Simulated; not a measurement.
# LiHgS: which structure is lowest, part 2 of 4

Aim: relax 2 candidate structures of LiHgS by the same steps and rank them by energy.

DFT PBE, scalar-relativistic, plane waves, PAW. The steps go on from the part before.

### 4 Relaxing cell and atoms (candidate A)

input.yaml reads:

```yaml
crystal:
  lattice:
    - [4.0531466472, 0.0, 0.0]
    - [0.0, 4.0531466472, 0.0]
    - [0.0, 0.0, 7.4334476379]
  atoms:
    - { symbol: Li, position: [0.0, 0.5, 0.365114193] }
    - { symbol: Li, position: [0.5, 0.0, 0.634885807] }
    - { symbol: Hg, position: [0.0, 0.0, 0.0] }
    - { symbol: Hg, position: [0.5, 0.5, 0.0] }
    - { symbol: S, position: [0.0, 0.5, 0.6916689637] }
    - { symbol: S, position: [0.5, 0.0, 0.3083310363] }
basis:
  ecutwfc: 420
kpoints:
  mp_grid: { grid: [10, 10, 6] }
hamiltonian:
  xc: pbe
scf:
  occupations: { method: gaussian, width: 0.1 }
output:
  forces: true
  stress: true
  eigenvalues: true
  write_density: true
  write_potential: true
  elf: true
  volumetric_format: npy
relax:
  adjacent_minimum: "off"
  f_tol: 0.01
  max_steps: 80
  cell: { stress_tol: 0.05 }
```

On the command line:

```
$ dft run input.yaml --threads 1 --pin off --max-ram 2560MiB --backend cpu --events-out ev --progress --plain --runs-dir out
```

Output:

```text
Warning: RAYON_NUM_THREADS=1 ignored (pool sized by the plan → 1); use --threads N
Engine: dft, x86_64-unknown-linux-gnu
Pseudopotentials: kind: paw
Pseudopotential: Li, paw, valence charge 3, recommended cutoff 420 eV (normal), Li.paw
Pseudopotential: Hg, paw, valence charge 20, recommended cutoff 420 eV (normal), Hg.paw
Pseudopotential: S, paw, valence charge 6, recommended cutoff 420 eV (normal), S.paw
Functional definition: PBE
  parameter kappa = 0.804
  parameter beta = 0.06672455060314922
  exchange = pbe_x(kappa = kappa, mu = beta*pi^2/3)
  correlation = pbe_c(beta = beta)
Crystal: 6 atoms, lattice volume = 122.117 Å³
Basis set: ecut = 420 eV, 2401 PW (Γ), exchange–correlation on 60×60×100 points (8 copies of the dense FFT grid, shifted against one another)
Bands: 35, of which v1, the nominal top of the filled ones, is band 29 counted from 1 (28 counted from 0)
Symmetry: 16 space group operations
Space group: P4/nmm (ITA 129), of the structure as read, at distance tolerance 5.0e-5 Å
k-points: 84 of 600
Non-local potential: Li, projectors of the file, l = 0: 3, l = 1: 2, l = 2: 1
Non-local potential: Hg, projectors of the file, l = 0: 3, l = 1: 2, l = 2: 2, l = 3: 1
Non-local potential: S, projectors of the file, l = 0: 2, l = 1: 2, l = 2: 2
PAW form: soft (Blöchl's): semilocal exchange-correlation on the pseudo side does not see the compensation charge
PAW one-centre angular grid: Li, 110 points (default); XC on 64 Gauss nodes
PAW one-centre angular grid: Hg, 590 points (default); XC on 64 Gauss nodes
PAW one-centre angular grid: S, 110 points (default); XC on 64 Gauss nodes
Initial density: superposition of atomic densities (neutral atoms: chi_scale 0, normalization atom), corrected by the library's trained network
Initial wavefunctions: pseudopotential atomic-orbital guess
Functional: x = pbe(κ = 0.804, μ = 0.2195149727645171), c = pbe(β = 0.06672455060314922)
SCF iter   1: F=—  HF=-29842.474602 eV  |F-HF|=—  |Δ(HF+E_count)|=         —  Δρ=2.26e-3  dr2=1.10e-2  ethr=1.77e-3  ⟨swp⟩=5.8  Hψ=11340  notcnv=0  defer=12
preconditioner: auto → Kerker (q_TF=auto, 2.410 Å⁻¹)  [metal: Δε(μ)=0.016 eV  Ē_g=9.684 eV  σ=0.100 eV  W_gap=0.09  n_scr=36 (ndim 8)  ℏωp=20.7 eV  f_vac=0.004  D(μ)=4.95/eV (n_scr^D=38)]
SCF iter   2: F=—  HF=-29842.474984 eV  |F-HF|=—  |Δ(HF+E_count)|=   3.82e-4  Δρ=1.12e-3  dr2=2.49e-3  ethr=1.89e-5  ⟨swp⟩=2.1  Hψ=4500  notcnv=0  defer=16
SCF iter   3: F=—  HF=-29842.474686 eV  |F-HF|=—  |Δ(HF+E_count)|=   2.98e-4  Δρ=3.29e-4  dr2=3.52e-4  ethr=4.29e-6  ⟨swp⟩=2.2  Hψ=3740  notcnv=0  defer=16
SCF iter   4: F=—  HF=-29842.474648 eV  |F-HF|=—  |Δ(HF+E_count)|=   3.77e-5  Δρ=1.23e-4  dr2=5.25e-5  ethr=6.06e-7  ⟨swp⟩=2.5  Hψ=4051  notcnv=0  defer=16
SCF iter   5: F=—  HF=-29842.474774 eV  |F-HF|=—  |Δ(HF+E_count)|=   1.26e-4  Δρ=4.03e-5  dr2=4.25e-6  ethr=9.05e-8  ⟨swp⟩=2.0  Hψ=3600  notcnv=0  defer=16
SCF iter   6: F=—  HF=-29842.474775 eV  |F-HF|=—  |Δ(HF+E_count)|=   8.80e-7  Δρ=1.24e-5  dr2=2.94e-7  ethr=7.32e-9  ⟨swp⟩=2.0  Hψ=3440  notcnv=0  defer=16
SCF iter   7: F=-29842.474775 eV  HF=-29842.474775 eV  |F-HF|=3.15e-9  |Δ(HF+E_count)|=   1.31e-7  Δρ=4.64e-6  dr2=2.91e-8  ethr=1.72e-10  ⟨swp⟩=12.7  Hψ=19892  notcnv=0
SCF 1 converged in 7 iterations: F = -29842.474775 eV  dr2 = 2.91e-8
relax step   1: F+E_penalty+E_count = -29842.47477532 eV  Δ(F+E_penalty+E_count) = +0.000e0 eV  max|allowed force component| = 2.134e-2 eV/Å  Δτ_max = 0.0000 Å  P = -0.119 GPa  Ω = 122.117 Å³  (7 SCF iters, dr2 threshold 1.00e-7 eV, accepted)
Crystal: 6 atoms, lattice volume = 121.758 Å³
Basis set: ecut = 420 eV, 2385 PW (Γ), exchange–correlation on 60×60×100 points (8 copies of the dense FFT grid, shifted against one another)
Initial density: handed on by an earlier stage of this run
Initial wavefunctions: those handed on with the density
iter 1 solved again at ethr=3.08e-6 eV; its pass at ethr=3.10e-3 eV (dr2=1.79e-3 eV) is discarded
SCF iter   1: F=—  HF=-29842.474589 eV  |F-HF|=—  |Δ(HF+E_count)|=         —  Δρ=6.84e-4  dr2=1.78e-3  ethr=3.08e-6  ⟨swp⟩=2.0  Hψ=12249  notcnv=0
preconditioner: auto → Kerker (q_TF=auto, 2.411 Å⁻¹)  [metal: Δε(μ)=0.001 eV  Ē_g=9.723 eV  σ=0.100 eV  W_gap=0.01  n_scr=36 (ndim 8)  ℏωp=20.7 eV  f_vac=0.003  D(μ)=4.98/eV (n_scr^D=38)]
SCF iter   2: F=—  HF=-29842.474414 eV  |F-HF|=—  |Δ(HF+E_count)|=   1.75e-4  Δρ=3.28e-4  dr2=4.85e-4  ethr=3.07e-6  ⟨swp⟩=1.1  Hψ=2948  notcnv=0
SCF iter   3: F=—  HF=-29842.474348 eV  |F-HF|=—  |Δ(HF+E_count)|=   6.61e-5  Δρ=8.36e-5  dr2=6.02e-5  ethr=8.37e-7  ⟨swp⟩=1.9  Hψ=3201  notcnv=0
SCF iter   4: F=—  HF=-29842.474507 eV  |F-HF|=—  |Δ(HF+E_count)|=   1.59e-4  Δρ=4.49e-5  dr2=5.31e-6  ethr=1.04e-7  ⟨swp⟩=2.0  Hψ=3311  notcnv=0
SCF iter   5: F=—  HF=-29842.474512 eV  |F-HF|=—  |Δ(HF+E_count)|=   5.49e-6  Δρ=2.22e-5  dr2=7.98e-7  ethr=9.15e-9  ⟨swp⟩=2.0  Hψ=4467  notcnv=0
SCF iter   6: F=—  HF=-29842.474512 eV  |F-HF|=—  |Δ(HF+E_count)|=   1.33e-7  Δρ=7.55e-6  dr2=1.14e-7  ethr=1.38e-9  ⟨swp⟩=2.4  Hψ=4721  notcnv=0
SCF iter   7: F=-29842.474512 eV  HF=-29842.474512 eV  |F-HF|=5.22e-9  |Δ(HF+E_count)|=   4.43e-8  Δρ=2.11e-6  dr2=5.31e-9  ethr=6.76e-11  ⟨swp⟩=8.3  Hψ=16199  notcnv=0
SCF 2 converged in 7 iterations: F = -29842.474512 eV  dr2 = 5.31e-9
relax step   2: F+E_penalty+E_count = -29842.47451219 eV  Δ(F+E_penalty+E_count) = +2.631e-4 eV  max|allowed force component| = 4.051e-2 eV/Å  Δτ_max = 0.0130 Å  P = +0.127 GPa  Ω = 121.758 Å³  energy of the carried Pulay correction = +4.875e-5 eV  (7 SCF iters, dr2 threshold 3.92e-8 eV, rejected (line search))
Crystal: 6 atoms, lattice volume = 121.885 Å³
iter 1 solved again at ethr=1.14e-6 eV; its pass at ethr=3.10e-3 eV (dr2=6.62e-4 eV) is discarded
SCF iter   1: F=—  HF=-29842.474957 eV  |F-HF|=—  |Δ(HF+E_count)|=         —  Δρ=4.57e-4  dr2=6.74e-4  ethr=1.14e-6  ⟨swp⟩=2.9  Hψ=12238  notcnv=0
preconditioner: auto → Kerker (q_TF=auto, 2.411 Å⁻¹)  [metal: Δε(μ)=0.010 eV  Ē_g=9.714 eV  σ=0.100 eV  W_gap=0.06  n_scr=36 (ndim 8)  ℏωp=20.7 eV  f_vac=0.003  D(μ)=5.04/eV (n_scr^D=38)]
SCF iter   2: F=—  HF=-29842.474901 eV  |F-HF|=—  |Δ(HF+E_count)|=   5.64e-5  Δρ=2.22e-4  dr2=1.74e-4  ethr=1.14e-6  ⟨swp⟩=1.2  Hψ=2955  notcnv=0
SCF iter   3: F=—  HF=-29842.474878 eV  |F-HF|=—  |Δ(HF+E_count)|=   2.29e-5  Δρ=5.54e-5  dr2=2.00e-5  ethr=3.00e-7  ⟨swp⟩=1.9  Hψ=3207  notcnv=0
SCF iter   4: F=—  HF=-29842.475003 eV  |F-HF|=—  |Δ(HF+E_count)|=   1.25e-4  Δρ=2.81e-5  dr2=2.14e-6  ethr=3.44e-8  ⟨swp⟩=2.0  Hψ=4707  notcnv=0
SCF iter   5: F=—  HF=-29842.475006 eV  |F-HF|=—  |Δ(HF+E_count)|=   2.87e-6  Δρ=1.24e-5  dr2=2.30e-7  ethr=3.69e-9  ⟨swp⟩=2.6  Hψ=4528  notcnv=0
SCF iter   6: F=—  HF=-29842.475006 eV  |F-HF|=—  |Δ(HF+E_count)|=   7.67e-8  Δρ=4.43e-6  dr2=3.94e-8  ethr=3.97e-10  ⟨swp⟩=2.3  Hψ=4676  notcnv=0
SCF iter   7: F=—  HF=-29842.475006 eV  |F-HF|=—  |Δ(HF+E_count)|=   1.63e-8  Δρ=1.38e-6  dr2=3.55e-9  ethr=6.79e-11  ⟨swp⟩=2.0  Hψ=3449  notcnv=0
SCF iter   8: F=—  HF=-29842.475006 eV  |F-HF|=—  |Δ(HF+E_count)|=   3.12e-9  Δρ=3.60e-7  dr2=2.64e-10  ethr=6.12e-12  ⟨swp⟩=2.0  Hψ=4387  notcnv=0
SCF iter   9: F=-29842.475006 eV  HF=-29842.475006 eV  |F-HF|=2.18e-11  |Δ(HF+E_count)|=  1.06e-10  Δρ=1.46e-7  dr2=5.47e-11  ethr=1.00e-12  ⟨swp⟩=6.0  Hψ=12762  notcnv=0
SCF 3 converged in 9 iterations: F = -29842.475006 eV  dr2 = 5.47e-11
relax step   3: F+E_penalty+E_count = -29842.47500585 eV  Δ(F+E_penalty+E_count) = -2.305e-4 eV  max|allowed force component| = 1.535e-4 eV/Å  Δτ_max = 0.0039 Å  P = -0.002 GPa  Ω = 121.885 Å³  energy of the carried Pulay correction = +3.138e-5 eV  (9 SCF iters, accepted)
Initial wavefunctions: pseudopotential atomic-orbital guess (no wavefunctions were taken with the density)
iter 1 solved again at ethr=3.28e-7 eV; its pass at ethr=3.10e-3 eV (dr2=1.90e-4 eV) is discarded
SCF iter   1: F=—  HF=-29842.474837 eV  |F-HF|=—  |Δ(HF+E_count)|=         —  Δρ=4.58e-6  dr2=2.56e-8  ethr=3.28e-7  ⟨swp⟩=3.0  Hψ=18362  notcnv=0
eigensolver tolerance schedule: the retry pair's looser diagonalisation over-reported the residual by 7413.97 of it (diagonalisation noise at 3.62 of the residual, at the tolerance the schedule requests for it); recorded, not acted on — ethr = c·dr2/N_el stays at c = 1.0e-1
preconditioner: auto → Kerker (q_TF=auto, 2.411 Å⁻¹)  [metal: Δε(μ)=0.010 eV  Ē_g=9.713 eV  σ=0.100 eV  W_gap=0.06  n_scr=36 (ndim 8)  ℏωp=20.7 eV  f_vac=0.003  D(μ)=5.02/eV (n_scr^D=38)]
SCF iter   2: F=—  HF=-29842.474976 eV  |F-HF|=—  |Δ(HF+E_count)|=   1.39e-4  Δρ=2.10e-6  dr2=2.41e-9  ethr=4.42e-11  ⟨swp⟩=3.1  Hψ=6853  notcnv=0
SCF iter   3: F=—  HF=-29842.474976 eV  |F-HF|=—  |Δ(HF+E_count)|=   1.53e-9  Δρ=1.38e-6  dr2=1.28e-9  ethr=4.15e-12  ⟨swp⟩=1.0  Hψ=2940  notcnv=0
SCF iter   4: F=—  HF=-29842.474976 eV  |F-HF|=—  |Δ(HF+E_count)|=   1.18e-9  Δρ=3.32e-7  dr2=2.56e-10  ethr=2.20e-12  ⟨swp⟩=2.0  Hψ=4696  notcnv=0
SCF iter   5: F=—  HF=-29842.474976 eV  |F-HF|=—  |Δ(HF+E_count)|=  2.55e-11  Δρ=1.89e-7  dr2=1.07e-10  ethr=1.00e-12  ⟨swp⟩=6.5  Hψ=12192  notcnv=0
SCF iter   6: F=-29842.474976 eV  HF=-29842.474976 eV  |F-HF|=1.09e-11  |Δ(HF+E_count)|=  1.09e-11  Δρ=1.03e-7  dr2=2.73e-11  ethr=1.00e-12  ⟨swp⟩=5.4  Hψ=10723  notcnv=0
SCF 4 converged in 6 iterations: F = -29842.474976 eV  dr2 = 2.73e-11
relax step   4: F+E_penalty+E_count = -29842.47497639 eV  Δ(F+E_penalty+E_count) = +2.946e-5 eV  max|allowed force component| = 1.527e-4 eV/Å  Δτ_max = 0.0000 Å  P = -0.002 GPa  Ω = 121.885 Å³  stress off target by 3.38e-3 GPa  SCF on the basis re-selected at this cell (its energy is not comparable with the rows above)  (6 SCF iters)
basis re-selected at this cell: Δ(F+E_penalty+E_count) = +2.946e-5 eV, ΔP = +0.000 GPa vs the last step (what re-selecting the basis moved, of the pressure what is left beyond the Pulay correction that the steps carried, after the strain that the cell walked since its last selection, with what the two solves' SCF thresholds leave and, on support functions, any second-order correction that the steps lacked; it is no measure of the basis error at this ecutwfc). This SCF's stress stands 3.38e-3 GPa from its target on what of the cell is left free (relax.cell.stress_tol is 5.00e-2 GPa) and its largest allowed force component is 1.53e-4 eV/Å (relax.f_tol is 1.00e-2 eV/Å): within both
SCF converged after 6 iterations
Free energy (F): -29842.474976 eV
Harris-Foulkes:  -29842.474976 eV  (|F-HF|=1.09e-11)
Internal energy: -29842.449864 eV  (E = F + TS)
E sigma→0 (E₀):  -29842.462420 eV
Entropy (-TS):   -0.025113 eV (-4.185 meV/atom)
Fermi energy:    7.636274 eV
--- Per-component energies (eV) ---
  E_band       = -1177.868235
  E_kinetic    = 1461.459950
  E_local      = -9290.134900  (includes V_loc(G=0)·N_el)
  E_nonlocal   = 135.802802
  E_hartree    = 4079.448801
  E_xc         = -655.579020
  E_vxc        = -725.854849  (∫ρ·V_xc dr)
  E_paw        = -21131.298620  (= ΣΔE_a)
  E_vpaw       = -918.040409  (= ΣTr[D̂ρ^β])
  E_aug_tail   = 0.001906  (compensation charges beyond the density's cutoff)
  E_ewald      = -4442.150783
  E_smearing   = -0.025113  (= −TS)
  E_closure    = 0.000000  (closes the sum)
  Σ components = -29842.474976   (vs F -29842.474976, Δ=0.00e0)
--- Forces (eV/Å), atoms counted from 1 ---
  atom   1  Li     0.00000000     0.00000000     0.00015108
  atom   2  Li     0.00000000     0.00000000    -0.00015108
  atom   3  Hg     0.00000000     0.00000000    -0.00000000
  atom   4  Hg     0.00000000     0.00000000     0.00000000
  atom   5  S      0.00000000     0.00000000    -0.00015272
  atom   6  S      0.00000000     0.00000000     0.00015272
  max |Σ_I F_I| component: 3.47e-18 eV/Å
--- Stress (GPa, compression-positive) ---
       -0.003379       0.000000       0.000000
        0.000000      -0.003379       0.000000
        0.000000       0.000000       0.002216
  P = ⅓ Tr σ = -0.0015 GPa (-0.015 kbar)
--- Band table (eV; the first three rows and the last of 84) ---
  k-point 0: bands = ["-107.2636", "-107.2578", "-55.7993", "-55.7993", "-55.7195", "-55.7195", "-55.6327", "-55.6187", "-38.1847", "-38.1822", "-4.4139", "-3.8960", "-0.8948", "-0.8578", "-0.5555", "0.3613", "0.3613", "1.4457", "1.4457", "1.4587", "1.5667", "1.8165", "2.5866", "5.6031", "5.9700", "5.9700", "6.4047", "7.0245", "7.0245", "10.3474", "10.3876", "11.0750", "11.0750", "12.7279", "13.4621"]
  k-point 1: bands = ["-107.2636", "-107.2578", "-55.7993", "-55.7993", "-55.7195", "-55.7195", "-55.6327", "-55.6187", "-38.1847", "-38.1822", "-4.3845", "-3.9372", "-0.8799", "-0.8578", "-0.5610", "0.3606", "0.3606", "1.4458", "1.4458", "1.4590", "1.6222", "1.8165", "2.5866", "5.2138", "6.0284", "6.0284", "6.8362", "6.9358", "6.9358", "10.2193", "10.3663", "11.1430", "11.1430", "12.6619", "13.1843"]
  k-point 2: bands = ["-107.2636", "-107.2578", "-55.7993", "-55.7993", "-55.7195", "-55.7195", "-55.6327", "-55.6187", "-38.1847", "-38.1822", "-4.3016", "-4.0433", "-0.8578", "-0.8498", "-0.5732", "0.3592", "0.3592", "1.4459", "1.4459", "1.4594", "1.7445", "1.8165", "2.5866", "4.7368", "6.1942", "6.1942", "6.7119", "6.7119", "7.4349", "9.8448", "10.4068", "11.2801", "11.2801", "12.5726", "12.8147"]
  k-point 83: bands = ["-107.2607", "-107.2607", "-55.8069", "-55.8069", "-55.7130", "-55.7130", "-55.6256", "-55.6256", "-38.1831", "-38.1831", "-3.7257", "-3.7257", "-0.5453", "-0.5453", "0.2621", "0.2621", "0.9490", "0.9490", "1.1846", "1.1846", "1.5835", "1.5835", "4.4868", "4.4868", "4.8656", "4.8656", "5.0598", "5.0598", "8.2724", "8.2724", "8.6385", "8.6385", "12.1768", "12.1768", "12.8281"]
--- Relaxed structure (3 steps of the walk, 2 accepted, 1 SCFs on fresh bases) ---
  F+E_penalty+E_count = -29842.47497639 eV   max|allowed force component| = 1.527e-4 eV/Å   (the final SCF, on the basis selected at the relaxed cell)
  cell:  # Å, volume = 121.8854 Å³
    - [4.049696529336086, 0.0, 0.0]
    - [5.900277398683507e-35, 4.049696529336086, 0.0]
    - [0.0, 0.0, 7.432014616637768]
  atoms:
    - { symbol: Li, position: [5.568387601119588e-36, 0.5, 0.3656284626796175] }
    - { symbol: Li, position: [0.5, 1.2374194669154642e-37, 0.6343715373203824] }
    - { symbol: Hg, position: [-7.795742641567426e-36, 1.2374194669154642e-37, 0.0] }
    - { symbol: Hg, position: [0.5, 0.5, 0.0] }
    - { symbol: S, position: [2.041742120410514e-36, 0.5, 0.6921964912703865] }
    - { symbol: S, position: [0.5, -6.187097334577323e-37, 0.3078035087296133] }
```

It took 42 s on 1 thread of Intel Xeon 6975P-C (Granite Rapids), shared host; peak memory 0.62 GiB.

Relaxation path:

```csv
step,E - E(step 1) (eV/cell),largest force component (eV/Å),pressure (GPa),volume (Å³)
1,0.0000,0.0213,-0.12,122.12
2,0.0003,0.0405,0.13,121.76
3,-0.0002,0.0002,0.00,121.89
4,-0.0002,0.0002,0.00,121.89
```

Step 1 is the start. Step 4 repeats the geometry before it on a plane-wave basis chosen anew for that cell, so its energy need not be comparable with the rows above. Step 2 was tried and not accepted.

|  | before | after | change |
| --- | --- | --- | --- |
| a (Å) | 4.053 | 4.050 | -0.1 % |
| b (Å) | 4.053 | 4.050 | -0.1 % |
| c (Å) | 7.433 | 7.432 | 0.0 % |
| volume (Å³/atom) | 20.35 | 20.31 | -0.2 % |
| shortest distance (Å) | 2.427 | 2.427 | 0.0 % |
| space group (0.01 Å) | P4/nmm | P4/nmm | same |

Forces and stress were held to the start's 16 operations: a distortion of lower symmetry was not tested.

Density in a lattice plane of the grid's cell (edges 4.05 and 7.43 Å, at 0.000 of the third edge), which holds Li and Hg and S.

Values in e/Å³, 12 rows by 6 columns:
```
 5.57  1.37  0.13  0.06  0.13  1.37
 0.29  0.16  0.05  0.03  0.05  0.16
 0.06  0.05  0.03  0.04  0.03  0.05
 0.04  0.04  0.09  5.53  0.09  0.04
 0.03  0.03  0.07  2.70  0.07  0.03
 0.02  0.04  0.10  0.17  0.10  0.04
 0.03  0.09  0.44  0.85  0.44  0.09
 0.04  0.17  1.00  0.41  1.00  0.17
 0.06  0.16  0.85  0.94  0.85  0.16
 0.29  0.19  0.27  0.44  0.27  0.19
 5.57  1.34  0.15  0.10  0.15  1.34
17.45  4.54  0.20  0.08  0.20  4.54
```
Columns run along the first of these edges and rows up along the second, over one cell in 6 and 12 even steps from the bottom left corner. Atoms in the plane (fractional): Li at (0.50, 0.63), Hg at (1.00, 0.00), S at (0.50, 0.31).

ELF in the same plane.

Values, 12 rows by 6 columns:
```
0.50 0.41 0.23 0.10 0.23 0.41
0.26 0.23 0.12 0.05 0.12 0.23
0.08 0.07 0.02 0.02 0.02 0.07
0.06 0.05 0.04 0.99 0.04 0.05
0.03 0.04 0.02 0.80 0.02 0.04
0.03 0.09 0.44 0.41 0.44 0.09
0.03 0.41 0.83 0.87 0.83 0.41
0.06 0.61 0.84 0.08 0.84 0.61
0.08 0.43 0.86 0.47 0.86 0.43
0.26 0.16 0.49 0.71 0.49 0.16
0.50 0.38 0.14 0.12 0.14 0.38
0.79 0.49 0.22 0.08 0.22 0.49
```
Columns run along the first of these edges and rows up along the second, over one cell in 6 and 12 even steps from the bottom left corner. Atoms in the plane (fractional): Li at (0.50, 0.63), Hg at (1.00, 0.00), S at (0.50, 0.31).

Both are smooth fields of the valence electrons: close to the nuclei they are not physical.

The highest ELF values outside the cores: 0.89 in the shell around S, 0.8 Å from S.

### 5 Candidate B: CrCoGe type (P6_3/mmc, No. 194)

It takes space group P6_3/mmc (No. 194, hexagonal). The conventional cell has a = 4.692 Å, b = 4.692 Å, c = 5.900 Å, α = 90.00°, β = 90.00°, γ = 120.00°. Li (site symmetry -3m) is surrounded by 2 Li at 2.95 Å and 6 Hg at 3.08 Å and 6 S at 3.08 Å. Hg (site symmetry -6m2) is surrounded by 5 S at 2.71 to 2.95 Å and 6 Li at 3.08 Å. Around S (site symmetry -6m2) lie 5 Hg at 2.71 to 2.95 Å and 6 Li at 3.08 Å.

```cif
data_structure
_symmetry_space_group_name_H-M 'P6_3/mmc'
_symmetry_Int_Tables_number 194
_cell_length_a 4.6923
_cell_length_b 4.6923
_cell_length_c 5.8998
_cell_angle_alpha 90.000
_cell_angle_beta 90.000
_cell_angle_gamma 120.000
_cell_volume 112.50
loop_
_atom_site_label
_atom_site_type_symbol
_atom_site_symmetry_multiplicity
_atom_site_Wyckoff_symbol
_atom_site_fract_x
_atom_site_fract_y
_atom_site_fract_z
_atom_site_occupancy
Li1 Li 2 a 0.00000 0.00000 0.00000 1
Hg1 Hg 2 c 0.33333 0.66667 0.25000 1
S1 S 2 d 0.33333 0.66667 0.75000 1
```

### 6 Probe: one point at the start (candidate B)

input.yaml reads:

```yaml
crystal:
  lattice:
    - [4.6923201568, 0.0, 0.0]
    - [-2.3461600785, 4.0636684585, 0.0]
    - [0.0, 0.0, 5.8997988432]
  atoms:
    - { symbol: Li, position: [0.0, 0.0, 0.0] }
    - { symbol: Li, position: [0.0, 0.0, 0.5] }
    - { symbol: Hg, position: [0.3333333333, 0.6666666667, 0.25] }
    - { symbol: Hg, position: [0.6666666667, 0.3333333333, 0.75] }
    - { symbol: S, position: [0.3333333333, 0.6666666667, 0.75] }
    - { symbol: S, position: [0.6666666667, 0.3333333333, 0.25] }
basis:
  ecutwfc: 420
kpoints:
  mp_grid: { grid: [6, 6, 4] }
hamiltonian:
  xc: pbe
scf:
  occupations: { method: gaussian, width: 0.1 }
  lower_state_search: "off"
output:
  forces: true
  stress: true
  eigenvalues: true
```

On the command line:

```
$ dft run input.yaml --threads 1 --pin off --max-ram 2560MiB --backend cpu --events-out ev --progress --plain --runs-dir out
```

Output, shortened:

```text
Warning: RAYON_NUM_THREADS=1 ignored (pool sized by the plan → 1); use --threads N
[...]
[... 5 set-up lines as earlier in the session ...]
[...]
Crystal: 6 atoms, lattice volume = 112.498 Å³
[...]
  atom   3  Hg     0.00000000     0.00000000     0.00000000
  atom   4  Hg    -0.00000000    -0.00000000     0.00000000
  atom   5  S      0.00000000     0.00000000     0.00000000
  atom   6  S     -0.00000000    -0.00000000     0.00000000
[...]
--- Stress (GPa, compression-positive) ---
        2.903695       0.000000       0.000000
        0.000000       2.903695       0.000000
        0.000000       0.000000       4.351391
  P = ⅓ Tr σ = 3.3863 GPa (33.863 kbar)
--- Band table (eV; the first three rows and the last of 21) ---
[...]
```

Wall time 2 s (1 thread of Intel Xeon 6975P-C (Granite Rapids), shared host); peak memory 0.44 GiB.

The probe gives pressure 3.4 GPa, largest force 0.00 eV/Å, gap on this mesh none (metal). By this gap the next run takes a mesh of 12×12×6.

(Part 2 of 4 ends here.)
